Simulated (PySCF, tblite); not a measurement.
**C2H5F3PSi+: dynamics, then NMR shifts on frames**

Aim: move C2H5F3PSi+ (`FC(F)=C(F)[SiH2][PH3+]`) away from its starting geometry and see how NMR shifts follow the geometry.

Programs: tblite 0.8.0 and PySCF 2.14.0, with density-fitted response routines of our own. Each step states its level of theory. These are calculated values for one molecule in the gas phase, unless marked as measured. Atoms are numbered from 0 throughout.

## Step 1: The starting structure

12 atoms, charge 1, multiplicity 1; geometry from: GFN2-xTB.

Bonds of the start (Å): F0–C1 1.30, C1–F2 1.34, C1–C3 1.33, C3–F4 1.34, C3–Si5 1.90, Si5–P6 2.34, Si5–H7 1.46, Si5–H8 1.46, P6–H9 1.38, P6–H10 1.37, P6–H11 1.37.

## Step 2: Dynamics with GFN2-xTB

The job: settings as JSON, then the geometry in Å.

```
{"job": {"kind": "md", "xc": "GFN2-xTB", "basis": "xTB", "temperature": 400, "steps": 2000, "every": 50, "frames": 5}, "charge": 1, "multiplicity": 1}
F      2.861465     0.791375     1.306423
C      1.720533     0.429362     0.806199
F      0.871875     1.466605     0.711125
C      1.321551    -0.777244     0.402300
F      2.172627    -1.803333     0.501084
Si    -0.374571    -1.233343    -0.324187
P     -1.522689     0.806201    -0.291475
H     -1.147029    -2.081359     0.582562
H     -0.293860    -1.561770    -1.746791
H     -2.806918     0.690031    -0.778035
H     -1.047371     1.848587    -1.050029
H     -1.754414     1.424204     0.913675
```

Level: GFN2-xTB Langevin dynamics, gas phase.

Run with:

```sh
OMP_NUM_THREADS=1 python probes_run.py task.json out
```

One launch serves the whole session: the jobs run in the order shown.

The program printed:

```text
t/fs     T/K      E/eV
    0.0   348.7   -674.66025
   25.0   246.4   -674.31478
   50.0   278.2   -674.07560
   75.0   461.6   -674.27079
  100.0   293.4   -674.15395
  125.0   301.9   -674.12140
  150.0   281.9   -674.11162
  175.0   302.5   -673.99773
  200.0   296.5   -674.09000
  225.0   306.4   -674.25133
  250.0   263.9   -674.14558
  275.0   262.6   -674.17868
  300.0   366.4   -674.20741
  325.0   490.0   -674.12423
  350.0   457.6   -674.19322
  375.0   449.1   -674.35085
  400.0   416.5   -674.13765
  425.0   406.0   -674.20051
  450.0   463.6   -674.07252
  475.0   614.1   -674.30655
  500.0   359.1   -674.09894
  525.0   250.9   -674.09601
  550.0   292.7   -674.01679
  575.0   431.0   -674.26765
  600.0   356.6   -673.99679
  625.0   398.7   -674.01746
  650.0   453.2   -673.83927
  675.0   419.6   -674.26059
  700.0   355.4   -674.16499
  725.0   434.7   -674.12028
  750.0   343.2   -674.02738
  775.0   367.4   -674.03660
  800.0   364.9   -674.18862
  825.0   383.9   -674.28835
  850.0   384.0   -674.15570
  875.0   492.4   -674.13458
  900.0   456.6   -674.11787
  925.0   476.5   -674.11729
  950.0   412.9   -674.05160
  975.0   377.6   -674.27242
 1000.0   353.3   -674.10003
```

Distance from the start (root mean square after alignment): 0 fs 0.00 Å, 200 fs 1.13 Å, 400 fs 1.13 Å, 600 fs 1.02 Å, 800 fs 1.09 Å, 1000 fs 1.22 Å.

Positions (Å) and forces (eV/Å) at 1000 fs:

```xyz
12

F     1.049    0.763    2.632    0.015   -0.294   -0.867
C     0.723    0.424    1.400    0.425   -1.454    0.145
F    -0.032    1.353    0.829   -0.017    0.460   -0.121
C     0.918   -0.730    0.704   -0.464   -0.138    1.026
F     1.441   -1.838    1.306    0.060    0.994   -0.312
Si   -0.073   -1.192   -0.891    0.231    0.464    0.608
P    -2.055   -0.120   -0.086   -0.952    0.003    0.228
H    -0.426   -2.618   -1.015    0.112    0.268    0.102
H     0.188   -0.267   -1.969    0.207    0.061   -0.397
H    -2.322   -0.600    1.196    0.081    0.109   -0.241
H    -2.946   -0.937   -0.767   -0.295    0.361    0.150
H    -2.773    1.122    0.032    0.597   -0.835   -0.322
```

## Step 3: Nuclear shieldings: 250 fs, PBE0/pcSseg-1

The job: settings as JSON, then the geometry in Å.

```
{"job": {"kind": "nmr", "xc": "PBE0", "basis": "pcSseg-1", "pop": false}, "charge": 1, "multiplicity": 1}
F      2.344900     1.261800     1.816100
C      1.374400     0.757400     1.064700
F      0.607300     1.751300     0.771700
C      0.937700    -0.528300     0.880600
F      1.654700    -1.509300     1.303500
Si    -0.213200    -1.004000    -0.535900
P     -2.134400     0.496600    -0.231100
H     -1.036400    -2.145100    -0.355200
H      0.215900    -0.572100    -1.877700
H     -2.576800     0.952900     1.021100
H     -3.334200     0.213700    -0.801900
H     -1.857700     1.675900    -0.818400
```

With the program's defaults for keys left out, this is: GIAO PBE0/pcSseg-1 NMR shielding, non-relativistic, gas phase.

The program printed:

```text
coarse grid: 11784 points
cycle   1  E = -1008.3920329121  dE =  1.267e+00  |g| = 7.554e-01  |ddm| = 3.145e+00
cycle   2  E = -1008.2627215081  dE =  1.293e-01  |g| = 1.194e+00  |ddm| = 1.285e+00
cycle   3  E = -1008.4935644615  dE = -2.308e-01  |g| = 1.165e-01  |ddm| = 8.438e-01
cycle   4  E = -1008.4955512846  dE = -1.987e-03  |g| = 6.234e-02  |ddm| = 1.564e-01
cycle   5  E = -1008.4962446824  dE = -6.934e-04  |g| = 1.782e-02  |ddm| = 6.132e-02
cycle   6  E = -1008.4963058579  dE = -6.118e-05  |g| = 5.377e-03  |ddm| = 1.733e-02
cycle   7  E = -1008.4963117655  dE = -5.908e-06  |g| = 1.541e-03  |ddm| = 4.793e-03
final grid: 107944 points
cycle   8  E = -1008.5540822794  dE = -2.920e-05  |g| = 6.052e-03  |ddm| = 2.099e-02
cycle   9  E = -1008.5540722570  dE =  1.002e-05  |g| = 9.717e-03  |ddm| = 1.092e-02
cycle  10  E = -1008.5540893731  dE = -1.712e-05  |g| = 7.306e-04  |ddm| = 6.451e-03
cycle  11  E = -1008.5540894675  dE = -9.448e-08  |g| = 3.232e-04  |ddm| = 9.402e-04
cycle  12  E = -1008.5540894888  dE = -2.125e-08  |g| = 1.090e-04  |ddm| = 3.664e-04
cycle  13  E = -1008.5540894913  dE = -2.482e-09  |g| = 1.741e-05  |ddm| = 1.135e-04
cycle  14  E = -1008.5540894913  dE = -5.366e-11  |g| = 7.104e-06  |ddm| = 1.798e-05
converged SCF energy = -1008.5540894913

GIAO shielding tensors (ppm)
atom      isotropic    diamagn.    paramagn.     s11        s22        s33       span
  0 F      196.796     468.327    -271.531     95.123    232.585    262.680    167.557
  1 C        7.443     248.649    -241.206    -79.004     40.502     60.832    139.836
  2 F      270.274     475.044    -204.770    243.274    277.887    289.660     46.385
  3 C       64.961     254.738    -189.777     16.456     82.306     96.121     79.666
  4 F      385.770     465.745     -79.974    265.544    407.871    483.896    218.352
  5 Si     393.973     878.536    -484.563    378.876    385.306    417.738     38.862
  6 P      513.848     969.006    -455.159    480.871    526.950    533.722     52.851
  7 H       26.271      27.776      -1.506     22.330     25.083     31.399      9.069
  8 H       25.471      27.048      -1.577     21.895     23.449     31.070      9.175
  9 H       26.545      27.658      -1.113     21.898     23.697     34.039     12.141
 10 H       27.633      27.483       0.150     22.992     23.430     36.478     13.486
 11 H       27.946      30.117      -2.171     23.233     25.196     35.409     12.177
```

It took 17 s on 1 thread of Arm Neoverse V2, shared host; peak memory 0.72 GiB.

Shifts follow as δ = σ(reference) − σ, with reference shieldings (ppm) from runs at the same level and on the same kind of geometry: ¹H TMS 31.72, ¹³C TMS 186.9, ²⁹Si TMS 349.2, ¹⁹F CFCl3 170.9, ³¹P H3PO4 318.4. The references are single molecules in the gas phase, so shifts against H2O, NH3, PH3, H3PO4 or CFCl3 are not on the usual liquid scales and can be off by tens of ppm. Each atom is listed at this fixed geometry, with no averaging over motion; a spectrum would average atoms that exchange fast.

```tsv
atoms	environment	σ (ppm)	δ (ppm)
C1	fully substituted alkene carbon	7.4	179.5
C3	fully substituted alkene carbon	65.0	122.0
H8	hydrogen on a silicon bonded to C, P	25.47	6.25
H7	hydrogen on a silicon bonded to C, P	26.27	5.45
H9	hydrogen on a phosphorus bonded to Si	26.55	5.17
H10	hydrogen on a phosphorus bonded to Si	27.63	4.08
H11	hydrogen on a phosphorus bonded to Si	27.95	3.77
F0	vinylic fluorine	196.8	-25.8
F2	vinylic fluorine	270.3	-99.3
F4	vinylic fluorine	385.8	-214.8
Si5	silicon bonded to C, P, 2 H	394.0	-44.8
P6	phosphorus bonded to Si, 3 H	513.8	-195.5
```

The fields below are evaluated on a grid from the run's orbitals.

Frontier orbitals at PBE0/pcSseg-1, with the share of their density that lies nearest to each atom:

```tsv
orbital	energy (eV)	lies on
HOMO	-11.80	C3 38 %; C1 26 %; F4 15 %
LUMO	-6.53	Si5 35 %; P6 13 %; H8 11 %
```

ELF in a plane through or near 5 of the atoms.

Ten even steps from ' ' (0.00) to '@' (1.00):
```
                                                        
                                                        
                                                        
                                                        
            ::::    ----::                              
          --****..  **##**--                            
        --##%%%%++..**%%%%**    ::==++--..              
      ..++%%::++##--**##%%++    ==****++::....          
      ..==####**++##..--..    ==--..==::##%%@@**        
        ::--::::==**##==    ::##**==%%::@@@@@@@@--      
                --##====##**==%%@@##--%%@@@@@@@@--      
            ....::==--%%@@::  --%%%%##**%%@@@@##        
          ..==++++----##==++##..--::........            
            --++**--  ::::  ::==%%==                    
            ..::--..    ::**@@@@@@%%..                  
                        ..**@@@@@@##..                  
                          ..==**++::                    
                                                        
                                                        
                                                        
```
The map spans 11.5 Å across and 9.6 Å up, centred on the molecule. Atoms in the plane (x, y in Å): F0 (-3.1, 1.4), C1 (-1.9, 0.7), Si5 (0.1, -1.3), P6 (1.8, 0.4), H10 (3.2, 0.1).

log10 of the density (e/Å³) in the same plane.

Values, 10 rows by 14 columns:
```
-4.0 -4.0 -4.0 -4.0 -4.0 -4.0 -4.0 -4.0 -4.0 -4.0 -4.0 -4.0 -4.0 -4.0
-4.0 -4.0 -4.0 -4.0 -4.0 -4.0 -4.0 -4.0 -4.0 -4.0 -4.0 -4.0 -4.0 -4.0
-4.0 -4.0 -2.4 -1.6 -1.8 -1.4 -1.3 -2.4 -2.6 -2.4 -2.7 -3.3 -4.0 -4.0
-4.0 -2.9 -0.8  0.7  0.0  0.2  0.4 -1.3 -1.2 -0.8 -1.5 -2.2 -3.3 -4.0
-4.0 -3.0 -1.0  0.2  0.2  0.3 -0.7 -1.2 -0.3  0.7 -0.3 -1.0 -2.4 -3.9
-4.0 -4.0 -2.6 -1.5 -0.5  0.3 -0.2 -0.6 -0.2 -0.2 -0.2 -0.7 -2.2 -3.9
-4.0 -4.0 -2.8 -1.0 -0.2 -0.4 -0.2  1.4 -0.5 -1.3 -1.8 -2.3 -3.3 -4.0
-4.0 -4.0 -3.6 -1.8 -1.3 -1.6 -1.1 -0.4 -0.6 -1.8 -3.0 -3.8 -4.0 -4.0
-4.0 -4.0 -4.0 -4.0 -3.7 -3.2 -2.4 -1.8 -1.9 -2.7 -3.7 -4.0 -4.0 -4.0
-4.0 -4.0 -4.0 -4.0 -4.0 -4.0 -3.7 -3.4 -3.4 -3.9 -4.0 -4.0 -4.0 -4.0
```
The map spans 11.5 Å across and 9.6 Å up, centred on the molecule. Atoms in the plane (x, y in Å): F0 (-3.1, 1.4), C1 (-1.9, 0.7), Si5 (0.1, -1.3), P6 (1.8, 0.4), H10 (3.2, 0.1).

On the surface of density 0.002 e/bohr³ the electrostatic potential runs from 2.55 V near F0 to 6.57 V near Si5.

## Step 4: Nuclear shieldings: 425 fs, PBE0/pcSseg-1

The job: settings as JSON, then the geometry in Å.

```
{"job": {"kind": "nmr", "xc": "PBE0", "basis": "pcSseg-1", "pop": false}, "charge": 1, "multiplicity": 1}
F      1.600700     1.035600     2.514600
C      0.903200     0.636000     1.491000
F     -0.117400     1.526600     1.188600
C      0.927200    -0.487500     0.824500
F      1.935300    -1.294500     1.249400
Si    -0.233700    -1.393900    -0.451900
P     -1.911800     0.199200    -0.652100
H     -0.833900    -2.603800    -0.080500
H      0.448700    -1.167500    -1.804500
H     -2.408900     0.448800     0.660700
H     -3.024200    -0.339000    -1.192500
H     -1.979300     1.458900    -1.144500
```

With the program's defaults for keys left out, this is: GIAO PBE0/pcSseg-1 NMR shielding, non-relativistic, gas phase.

The program printed:

```text
coarse grid: 11784 points
cycle   1  E = -1008.3830264202  dE =  1.153e+00  |g| = 7.611e-01  |ddm| = 3.143e+00
cycle   2  E = -1008.2538376484  dE =  1.292e-01  |g| = 1.206e+00  |ddm| = 1.383e+00
cycle   3  E = -1008.4896402075  dE = -2.358e-01  |g| = 1.067e-01  |ddm| = 8.814e-01
cycle   4  E = -1008.4914948315  dE = -1.855e-03  |g| = 4.702e-02  |ddm| = 1.297e-01
cycle   5  E = -1008.4918413778  dE = -3.465e-04  |g| = 1.500e-02  |ddm| = 4.316e-02
cycle   6  E = -1008.4918758110  dE = -3.443e-05  |g| = 3.896e-03  |ddm| = 1.343e-02
cycle   7  E = -1008.4918789493  dE = -3.138e-06  |g| = 1.141e-03  |ddm| = 4.052e-03
final grid: 107944 points
cycle   8  E = -1008.5517062631  dE = -3.000e-05  |g| = 6.686e-03  |ddm| = 1.818e-02
cycle   9  E = -1008.5516946768  dE =  1.159e-05  |g| = 1.071e-02  |ddm| = 1.203e-02
cycle  10  E = -1008.5517150418  dE = -2.036e-05  |g| = 6.620e-04  |ddm| = 6.806e-03
cycle  11  E = -1008.5517151209  dE = -7.917e-08  |g| = 2.420e-04  |ddm| = 8.140e-04
cycle  12  E = -1008.5517151307  dE = -9.720e-09  |g| = 1.195e-04  |ddm| = 2.743e-04
cycle  13  E = -1008.5517151336  dE = -2.981e-09  |g| = 1.696e-05  |ddm| = 1.068e-04
cycle  14  E = -1008.5517151337  dE = -6.503e-11  |g| = 4.705e-06  |ddm| = 1.917e-05
converged SCF energy = -1008.5517151337

GIAO shielding tensors (ppm)
atom      isotropic    diamagn.    paramagn.     s11        s22        s33       span
  0 F      232.154     467.992    -235.838    179.294    234.488    282.682    103.388
  1 C        6.393     251.548    -245.155    -73.227     41.722     50.684    123.911
  2 F      266.055     477.703    -211.648    209.487    245.576    343.103    133.616
  3 C       55.902     253.714    -197.811      7.181     74.897     85.629     78.448
  4 F      375.863     466.075     -90.211    294.147    387.223    446.221    152.074
  5 Si     417.139     878.601    -461.462    381.157    414.502    455.757     74.599
  6 P      517.516     968.943    -451.426    500.804    504.657    547.088     46.284
  7 H       26.575      27.370      -0.795     22.832     24.228     32.665      9.834
  8 H       24.647      25.931      -1.284     21.340     22.616     29.985      8.646
  9 H       25.987      28.123      -2.137     21.315     23.920     32.725     11.410
 10 H       27.957      27.435       0.521     22.907     23.880     37.083     14.176
 11 H       27.015      28.683      -1.668     22.149     23.779     35.117     12.968
```

Run time: 12 s. Hardware: 1 thread of Arm Neoverse V2, shared host; peak memory 0.75 GiB.

Key values: δ C1 180.5, C3 131.0, F0 -61.2, F2 -95.1, H8 7.07, H9 5.73 ppm.

(Part 1 of 2 ends here.)
